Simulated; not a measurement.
**BF₂H₃OSi: trial inputs and their diagnosis**

Aim: try 3 inputs for BF₂H₃OSi as typed, read how each ends, and find what has to change.

The runs use an electronic-structure code, Gaussian basis; the settings change from run to run.

### 1 The geometry

The structure was relaxed beforehand with PBE0-D4 in a triple-zeta def2 set.

SMILES `B[Si](O)(F)F`, 8 atoms, charge 0, spin multiplicity 1.

Atoms are counted from 1 here; the program's logs count them from 0.

Bond lengths: B1–Si2 2.002 Å, B1–H6 1.193 Å, B1–H7 1.193 Å, Si2–O3 1.623 Å, Si2–F4 1.593 Å, Si2–F5 1.593 Å, O3–H8 0.959 Å. Angles: Si2–B1–H6 122.2°, Si2–B1–H7 119.5°, H6–B1–H7 118.3°, B1–Si2–O3 109.4°, B1–Si2–F4 108.9°, B1–Si2–F5 114.4°, O3–Si2–F4 111.1°, O3–Si2–F5 108.6°, F4–Si2–F5 104.4°, Si2–O3–H8 120.0°.

### 2 Attempt 1

File in.yaml:

```yaml
crystal:
  periodic: [true, true, true]
  atoms:
    - {symbol: B, position_ang: [-1.111695, 0.983161, 0.171184]}
    - {symbol: Si, position_ang: [0.364240, -0.267778, -0.342404]}
    - {symbol: O, position_ang: [0.818965, -1.127456, 0.956973]}
    - {symbol: F, position_ang: [-0.149938, -1.221509, -1.509869]}
    - {symbol: F, position_ang: [1.650102, 0.448291, -0.952427]}
    - {symbol: H, position_ang: [-1.089102, 2.142327, -0.109281]}
    - {symbol: H, position_ang: [-2.056079, 0.563651, 0.767788]}
    - {symbol: H, position_ang: [1.665708, -1.577785, 0.962139]}
basis:
  gaussian: {orbitals: "6-31++G**"}
hamiltonian: {xc: {name: B97M-V}}
output: {forces: true}
```

Launch:

```
> dft run in.yaml --threads 2 --pin off --events-out ev --progress --plain --max-ram 4352MiB
```

Standard output:

```text
Error: YAML parse error: error: line 2 column 3: crystal: missing field `lattice` (a structure is typed as `lattice` and `atoms`, a molecule's as `atoms` in Å alone, or read from a run's directory, `checkpoint`)
 --> <input>:2:3
  |
1 | crystal:
2 |   periodic: [true, true, true]
  |   ^ crystal: missing field `lattice` (a structure is typed as `lattice` and `atoms`, a molecule's as `atoms` in Å alone, or read from a run's directory, `checkpoint`)
3 |   atoms:
4 |     - {symbol: B, position_ang: [-1.111695, 0.983161, 0.171184]}
  |
```

Wall time 0.05 s (2 threads of Arm Neoverse V2, shared host).

**Diagnosis.** Refused before any calculation. The molecule is marked periodic without a cell. Fix: set periodic to false, or give a lattice.

### 3 Attempt 2

File in.yaml:

```yaml
crystal:
  periodic: [false, false, false]
  atoms:
    - {symbol: B, position_ang: [-1.067228, 0.943835, 0.164337]}
    - {symbol: Si, position_ang: [0.349670, -0.257067, -0.328708]}
    - {symbol: O, position_ang: [0.786206, -1.082357, 0.918694]}
    - {symbol: F, position_ang: [-0.143940, -1.172649, -1.449474]}
    - {symbol: F, position_ang: [1.584097, 0.430359, -0.914330]}
    - {symbol: H, position_ang: [-1.045538, 2.056634, -0.104910]}
    - {symbol: H, position_ang: [-1.973836, 0.541105, 0.737076]}
    - {symbol: H, position_ang: [1.599080, -1.514674, 0.923653]}
basis:
  gaussian: {orbitals: pcseg-2}
magnetization: {spin_polarized: true, initial_magnetization: 1}
hamiltonian: {xc: {name: wB97X}, pseudopotentials: {relativity: none}}
output: {forces: true}
```

The command is unchanged.

Standard output:

```text
Error: a molecule whose nuclei and cores have a total charge of 48 cannot have a net charge of 0 together with 1 unpaired electrons
```

It took 0.05 s on 2 threads of Arm Neoverse V2, shared host.

**Diagnosis.** Refused before any calculation. The number of unpaired electrons doesn't fit the electron count. Its coordinates are also moved off the relaxed structure. Fix: make charge and initial_magnetization agree: an even electron count takes an even number of unpaired electrons.

### 4 Attempt 3

File in.yaml:

```yaml
crystal:
  periodic: [false, false, false]
  atoms:
    - {symbol: B, position_ang: [-1.111695, 0.983161, 0.171184]}
    - {symbol: Si, position_ang: [0.364240, -0.267778, -0.342404]}
    - {symbol: O, position_ang: [0.818965, -1.127456, 0.956973]}
    - {symbol: F, position_ang: [-0.149938, -1.221509, -1.509869]}
    - {symbol: F, position_ang: [1.650102, 0.448291, -0.952427]}
    - {symbol: H, position_ang: [-1.089102, 2.142327, -0.109281]}
    - {symbol: H, position_ang: [-2.056079, 0.563651, 0.767788]}
    - {symbol: H, position_ang: [1.665708, -1.577785, 0.962139]}
basis:
  gaussian: {orbitals: STO-3G, fitting: {mean_field: cc-pVTZ-jkfit}}
magnetization: {spin_polarized: true, initial_magnetization: 3}
hamiltonian: {xc: {name: wB97X-V}}
scf: {lower_state_search: light}
```

The command is unchanged.

Standard output:

```text
Error: a molecule whose nuclei and cores have a total charge of 48 cannot have a net charge of 0 together with 3 unpaired electrons
```

It took 0.05 s on 2 threads of Arm Neoverse V2, shared host.

Diagnosis: The program refused the input. The number of unpaired electrons doesn't fit the electron count. To mend it, make charge and initial_magnetization agree: an even electron count takes an even number of unpaired electrons.

### 5 Summary

```tsv
attempt	level	ended	cause	time
1	B97M-V/6-31++G**	refused	the molecule is marked periodic without a cell	0.05 s
2	wB97X/pcseg-2	refused	the number of unpaired electrons doesn't fit the electron count	0.05 s
3	wB97X-V/STO-3G	refused	the number of unpaired electrons doesn't fit the electron count	0.05 s
```

**Reading.** 3 refused. A refusal costs next to no computing time.
